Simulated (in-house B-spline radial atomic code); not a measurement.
# Pa³⁰⁺: RPA and G0W0 on different mean-field starts

Question: which mean-field start gives which removal energy for Pa³⁰⁺, before and after G0W0?

Program: an in-house B-spline radial atomic code, version 1. Level of theory: RPA, second order, AC-SOSEX and G0W0 (contour deformation) on a non-relativistic mean field, all electrons; no spin-orbit coupling, Breit or QED terms. These are calculated values, not measurements, unless marked.

### 1 Starting point

```
element               : protactinium (Z = 91)
charge                : +30
electrons             : 61
configuration         : [Kr] 4d10 4f14 5s1
next ion, run as well : [Kr] 4d10 4f14
Hamiltonian           : non-relativistic, point nucleus
starts                : Hartree-Fock, PBE, r2SCAN0, r2SCAN, PBE0
```

Outer shells as boxes (Hund's rule):

Pa30+
```
[Kr] core
4d [↑↓][↑↓][↑↓][↑↓][↑↓]
4f [↑↓][↑↓][↑↓][↑↓][↑↓][↑↓][↑↓]
5s [↑ ]
```

### 2 Run with the Hartree-Fock start

Settings, as recorded:

```ini
Z = 91
electrons = 61.0
configuration = [Kr] 4d10 4f14 5s1
hamiltonian = nr
method = hf
lmax = 9
spin_polarised = True
box_radius = 3.04
intervals = 49
```

Run with:

```
> python run_gw.py task.json out
```

The settings of every run stand in task.json; they run in order.

Results of the run (chosen fields of its result record, rounded):

```text
{
  "status": "converged",
  "energies [hartree]": {
    "mean_field": -24615.66832,
    "exx_total": -24615.66832,
    "exchange": -393.4213108,
    "rpa": -5.245843,
    "rpa_summed": -5.0871506,
    "direct_second_order": -5.6186977,
    "second_order_exchange": 1.4296713,
    "sosex": 1.3837212
  },
  "rpa_by_multipole [hartree]": [-1.04878, -1.73999, -0.862188, -0.591647, -0.352923, -0.230484, -0.137183, -0.0737207, -0.032754, -0.0124477, -0.0040236, -0.000884571, -0.00012963],
  "polarisability [bohr^3: independent particles, RPA]": [0.14195, 0.109275],
  "gap [hartree]": 3.010561,
  "levels [hartree]": [
    {"name": "5s up", "occ": 1, "e": -34.46968, "sx": -2.149026, "vxc": -2.149026, "sc": -0.1119546, "z": 0.9922886, "qp": -34.58336, "tail": -0.001726662},
    {"name": "4f down", "occ": 1, "e": -44.40312, "sx": -5.792066, "vxc": -5.792066, "sc": 0.08243737, "z": 0.9915564, "qp": -44.32819, "tail": -0.007505373},
    {"name": "4f up", "occ": 1, "e": -44.42257, "sx": -5.809452, "vxc": -5.809452, "sc": 0.08363745, "z": 0.9912555, "qp": -44.34644, "tail": -0.007500764},
    {"name": "4d down", "occ": 1, "e": -56.82956, "sx": -6.512303, "vxc": -6.512303, "sc": 0.2277599, "z": 0.9807029, "qp": -56.60845, "tail": -0.006653904},
    {"name": "5s down", "occ": 0, "e": -33.17475, "sx": -0.8386184, "vxc": -0.8386184, "sc": -0.1370356, "z": 0.9903619, "qp": -33.31349, "tail": -0.001701892}
  ],
  "ion_energies [hartree]": {
    "mean_field": -24581.20831,
    "exx_total": -24581.20831,
    "exchange": -392.1896559,
    "rpa": -5.1408327,
    "rpa_summed": -4.9835533,
    "direct_second_order": -5.4942499,
    "second_order_exchange": 1.3936218,
    "sosex": 1.3516221
  }
}
```

It took 5.4 s on 1 thread, shared host.

In the record, exx_total is the Hartree-Fock functional on the start's orbitals, rpa_summed the RPA energy up to lmax and rpa the same with the tail beyond it, gap the smallest same-spin excitation energy of the start. For a level, e is the start's value, sx and sc the exchange and correlation self-energies, vxc the start's own term, z the quasi-particle weight, and qp = e + sx − vxc + sc + tail. Deeper levels of weight under 0.85 meet poles of the self-energy and are not shown.

G0W0 moves 5s↑ down by 3.09 eV, to -941.06 eV.

The largest part of the RPA energy comes from multipole 1 (34 % of the sum).

### 3 Run with the PBE start

Settings: those of step 2 with these lines changed.

```diff
@@ -4,3 +4,3 @@
 hamiltonian = nr
-method = hf
+method = pbe,pbe
 lmax = 9
```

Main fields:

```text
{
  "status": "converged",
  "energies [hartree]": {
    "mean_field": -24617.9381,
    "exx_total": -24615.63925,
    "exchange": -393.2804888,
    "rpa": -5.4514208,
    "rpa_summed": -5.2907539,
    "direct_second_order": -5.8778643,
    "second_order_exchange": 1.4945297,
    "sosex": 1.4398609
  },
  "rpa_by_multipole [hartree]": [-1.10819, -1.81344, -0.893365, -0.610368, -0.362998, -0.23625, -0.140081, -0.0751085, -0.0332505, -0.0126116, -0.00406891, -0.000893504, -0.000130734],
  "polarisability [bohr^3: independent particles, RPA]": [0.196569, 0.140019],
  "gap [hartree]": 2.0048,
  "levels [hartree]": [
    {"name": "5s up", "occ": 1, "e": -34.13964, "sx": -2.19569, "vxc": -1.85614, "sc": -0.1263952, "z": 0.9881768, "qp": -34.60738, "tail": -0.001789662},
    {"name": "4f down", "occ": 1, "e": -43.08166, "sx": -5.791406, "vxc": -4.447453, "sc": 0.1052071, "z": 0.9891578, "qp": -44.32798, "tail": -0.007573722},
    {"name": "4f up", "occ": 1, "e": -43.10277, "sx": -5.807158, "vxc": -4.465249, "sc": 0.1077404, "z": 0.9708855, "qp": -44.34437, "tail": -0.007431173},
    {"name": "4d down", "occ": 1, "e": -54.88606, "sx": -6.501517, "vxc": -4.538741, "sc": 0.2984707, "z": 0.9611962, "qp": -56.55696, "tail": -0.006596018},
    {"name": "5s down", "occ": 0, "e": -34.03191, "sx": -0.8916003, "vxc": -1.750861, "sc": -0.1648204, "z": 0.9818484, "qp": -33.33926, "tail": -0.001787141}
  ],
  "ion_energies [hartree]": {
    "mean_field": -24583.21303,
    "exx_total": -24581.18118,
    "exchange": -392.0454055,
    "rpa": -5.3312746,
    "rpa_summed": -5.1720671,
    "direct_second_order": -5.7311037,
    "second_order_exchange": 1.4455906,
    "sosex": 1.3980352
  }
}
```

Wall time 5.4 s (1 thread, shared host).

G0W0 moves 5s↑ down by 12.7 eV, to -941.71 eV.

### 4 Run with the r2SCAN0 start

Settings: those of step 3 with these lines changed.

```diff
@@ -4,3 +4,3 @@
 hamiltonian = nr
-method = pbe,pbe
+method = r2scan0
 lmax = 9
```

Main fields:

```text
{
  "status": "converged",
  "energies [hartree]": {
    "mean_field": -24618.87521,
    "exx_total": -24615.65976,
    "exchange": -393.3633336,
    "rpa": -5.3697159,
    "rpa_summed": -5.2103709,
    "direct_second_order": -5.775397,
    "second_order_exchange": 1.4683362,
    "sosex": 1.4171174
  },
  "rpa_by_multipole [hartree]": [-1.08493, -1.78606, -0.880949, -0.602652, -0.358615, -0.233615, -0.138644, -0.0743901, -0.0329604, -0.012507, -0.00403675, -0.000886627, -0.000129743],
  "polarisability [bohr^3: independent particles, RPA]": [0.176281, 0.129078],
  "gap [hartree]": 2.287071,
  "levels [hartree]": [
    {"name": "5s up", "occ": 1, "e": -34.21579, "sx": -2.180655, "vxc": -1.922285, "sc": -0.1215056, "z": 0.9897193, "qp": -34.59742, "tail": -0.001757718},
    {"name": "4f down", "occ": 1, "e": -43.48503, "sx": -5.792626, "vxc": -4.863809, "sc": 0.09678988, "z": 0.9901211, "qp": -44.32458, "tail": -0.007518413},
    {"name": "4f up", "occ": 1, "e": -43.5093, "sx": -5.807224, "vxc": -4.884062, "sc": 0.09655052, "z": 0.9857256, "qp": -44.34339, "tail": -0.007481282},
    {"name": "4d down", "occ": 1, "e": -55.56064, "sx": -6.506643, "vxc": -5.229029, "sc": 0.266935, "z": 0.9785925, "qp": -56.57798, "tail": -0.00665981},
    {"name": "5s down", "occ": 0, "e": -33.70079, "sx": -0.878091, "vxc": -1.408125, "sc": -0.1538721, "z": 0.9858555, "qp": -33.32639, "tail": -0.001757944}
  ],
  "ion_energies [hartree]": {
    "mean_field": -24584.27593,
    "exx_total": -24581.20127,
    "exchange": -392.137879,
    "rpa": -5.2545509,
    "rpa_summed": -5.0966277,
    "direct_second_order": -5.6361114,
    "second_order_exchange": 1.4239952,
    "sosex": 1.3786716
  }
}
```

Wall time 5.5 s (1 thread, shared host).

Highest level 5s↑: -931.06 eV in the start, -941.44 eV after G0W0, weight 0.99.

### 5 Run with the r2SCAN start

Settings: those of step 4 with these lines changed.

```diff
@@ -4,3 +4,3 @@
 hamiltonian = nr
-method = r2scan0
+method = r2scan
 lmax = 9
```

Main fields:

```text
{
  "status": "converged",
  "energies [hartree]": {
    "mean_field": -24618.58097,
    "exx_total": -24615.65319,
    "exchange": -393.3383526,
    "rpa": -5.4127221,
    "rpa_summed": -5.2532014,
    "direct_second_order": -5.8307332,
    "second_order_exchange": 1.4827391,
    "sosex": 1.4292674
  },
  "rpa_by_multipole [hartree]": [-1.09757, -1.80246, -0.887359, -0.606354, -0.360508, -0.234638, -0.139111, -0.0745998, -0.0330217, -0.0125237, -0.00404005, -0.000887051, -0.000129734],
  "polarisability [bohr^3: independent particles, RPA]": [0.193145, 0.13817],
  "gap [hartree]": 2.043212,
  "levels [hartree]": [
    {"name": "5s up", "occ": 1, "e": -34.11411, "sx": -2.190292, "vxc": -1.828195, "sc": -0.1250573, "z": 0.9885548, "qp": -34.60303, "tail": -0.00176633},
    {"name": "4f down", "occ": 1, "e": -43.15403, "sx": -5.792375, "vxc": -4.526734, "sc": 0.1025385, "z": 0.9895018, "qp": -44.32465, "tail": -0.007519201},
    {"name": "4f up", "occ": 1, "e": -43.18061, "sx": -5.80585, "vxc": -4.54858, "sc": 0.103435, "z": 0.9860344, "qp": -44.34194, "tail": -0.007488757},
    {"name": "4d down", "occ": 1, "e": -55.11831, "sx": -6.50457, "vxc": -4.779599, "sc": 0.2852831, "z": 0.9715087, "qp": -56.56461, "tail": -0.006616495},
    {"name": "5s down", "occ": 0, "e": -33.85848, "sx": -0.8908266, "vxc": -1.5814, "sc": -0.1605197, "z": 0.9835693, "qp": -33.3302, "tail": -0.001774855}
  ],
  "ion_energies [hartree]": {
    "mean_field": -24583.95109,
    "exx_total": -24581.19576,
    "exchange": -392.1146065,
    "rpa": -5.2934456,
    "rpa_summed": -5.1353501,
    "direct_second_order": -5.68519,
    "second_order_exchange": 1.4344368,
    "sosex": 1.3879072
  }
}
```

Wall time 5.5 s (1 thread, shared host).

Highest level 5s↑: -928.29 eV in the start, -941.60 eV after G0W0, weight 0.99.

### 6 Run with the PBE0 start

Settings: those of step 5 with these lines changed.

```diff
@@ -4,3 +4,3 @@
 hamiltonian = nr
-method = r2scan
+method = pbe0
 lmax = 9
```

Main fields:

```text
{
  "status": "converged",
  "energies [hartree]": {
    "mean_field": -24618.39035,
    "exx_total": -24615.65253,
    "exchange": -393.3223257,
    "rpa": -5.3972727,
    "rpa_summed": -5.237093,
    "direct_second_order": -5.8087283,
    "second_order_exchange": 1.47664,
    "sosex": 1.424624
  },
  "rpa_by_multipole [hartree]": [-1.0924, -1.79385, -0.885239, -0.605535, -0.360407, -0.234779, -0.139347, -0.0747594, -0.0331268, -0.0125711, -0.00405779, -0.00089133, -0.000130472],
  "polarisability [bohr^3: independent particles, RPA]": [0.178345, 0.13025],
  "gap [hartree]": 2.258853,
  "levels [hartree]": [
    {"name": "5s up", "occ": 1, "e": -34.23115, "sx": -2.184354, "vxc": -1.939523, "sc": -0.1223917, "z": 0.9894963, "qp": -34.60014, "tail": -0.001774571},
    {"name": "4f down", "occ": 1, "e": -43.43218, "sx": -5.791939, "vxc": -4.806172, "sc": 0.09855575, "z": 0.9899004, "qp": -44.32695, "tail": -0.00755841},
    {"name": "4f up", "occ": 1, "e": -43.45264, "sx": -5.808143, "vxc": -4.823632, "sc": 0.0990153, "z": 0.9872518, "qp": -44.34567, "tail": -0.007535349},
    {"name": "4d down", "occ": 1, "e": -55.39224, "sx": -6.504553, "vxc": -5.054697, "sc": 0.2735027, "z": 0.9759636, "qp": -56.57527, "tail": -0.006678714},
    {"name": "5s down", "occ": 0, "e": -33.8249, "sx": -0.8785449, "vxc": -1.529857, "sc": -0.156552, "z": 0.9849246, "qp": -33.3319, "tail": -0.00176895}
  ],
  "ion_energies [hartree]": {
    "mean_field": -24583.72413,
    "exx_total": -24581.19374,
    "exchange": -392.0885529,
    "rpa": -5.2815297,
    "rpa_summed": -5.1227967,
    "direct_second_order": -5.6686626,
    "second_order_exchange": 1.4319228,
    "sosex": 1.3858937
  }
}
```

It took 5.4 s on 1 thread, shared host.

Highest level 5s↑: -931.48 eV in the start, -941.52 eV after G0W0, weight 0.99.

### 7 The members side by side

| start | level | mean field (eV) | G0W0 (eV) | weight | RPA (hartree) | RPA+SOSEX (hartree) | α, direct RPA (bohr³) | time | miss (eV) |
| --- | --- | --- | --- | --- | --- | --- | --- | --- | --- |
| Hartree-Fock | 5s↑ | -937.97 | -941.06 | 0.992 | -5.24584 | -3.86212 | 0.1093 | 5.4 s | -119 |
| PBE | 5s↑ | -928.99 | -941.71 | 0.988 | -5.45142 | -4.01156 | 0.1400 | 5.4 s | -118 |
| r2SCAN0 | 5s↑ | -931.06 | -941.44 | 0.990 | -5.36972 | -3.95260 | 0.1291 | 5.5 s | -119 |
| r2SCAN | 5s↑ | -928.29 | -941.60 | 0.989 | -5.41272 | -3.98345 | 0.1382 | 5.5 s | -118 |
| PBE0 | 5s↑ | -931.48 | -941.52 | 0.989 | -5.39727 | -3.97265 | 0.1303 | 5.4 s | -118 |

The miss is the G0W0 removal energy (the level with its sign changed) less the tabulated theoretical ionisation energy, 1060.0 ± 50 eV. Times are single runs on a shared host.

Energy to remove one electron as a difference of total energies (eV), each species on its own start:

| start | mean field | HF functional | RPA | RPA+SOSEX | second order |
| --- | --- | --- | --- | --- | --- |
| Hartree-Fock | 937.7 | 937.7 | 940.6 | 939.7 | 940.1 |
| PBE | 944.9 | 937.7 | 940.9 | 939.8 | 940.3 |
| r2SCAN0 | 941.5 | 937.7 | 940.8 | 939.8 | 940.2 |
| r2SCAN | 942.3 | 937.6 | 940.9 | 939.8 | 940.3 |
| PBE0 | 943.3 | 937.7 | 940.8 | 939.8 | 940.3 |

### 8 Summary of results

```
                                          quantity                                                               value
   highest level, mean field (range over the runs)                                               -937.97 to -928.29 eV
         highest level, G0W0 (range over the runs)                                               -941.71 to -941.06 eV
                            RPA correlation energy                                            -5.451 to -5.246 hartree
                                         RPA+SOSEX                                          -4.0116 to -3.8621 hartree
tabulated theoretical ionisation energy (5s shell)  1060.0 ± 50 eV (NIST Atomic Spectra Database, ionization energies)
               G0W0 removal energy less that value                                                     -119 to -118 eV
```

**Reading.** G0W0 turns a spread of 9.68 eV among the starts into one of 0.65 eV, 6.8 % of it. Starts without exact exchange bind the level too weakly, through self-interaction, and G0W0 pulls it down by 13 eV. The RPA energy is largest in size on PBE and smallest on Hartree-Fock, 3.8 % apart; over the runs it loosely follows the gap of the start, as smaller excitation energies give more correlation. The tabulated theoretical ionisation energy is 1060.0 ± 50 eV. G0W0 is off by about -118 eV (-11 %) in every run shown, whatever the start. Relativity, left out here, binds an s electron more tightly: it works in the direction of closing this gap. Read as a removal energy, the bare PBE level is off by -131 eV (-12 %) and the nearest bare level, Hartree-Fock's, by -122 eV. As differences of total energies the mean miss over the starts is 118 eV for mean field, 119 eV for RPA, 120 eV for RPA+SOSEX. The reference's uncertainty exceeds the spread between them. For so heavy an element the non-relativistic levels are a model, not the real atom's.
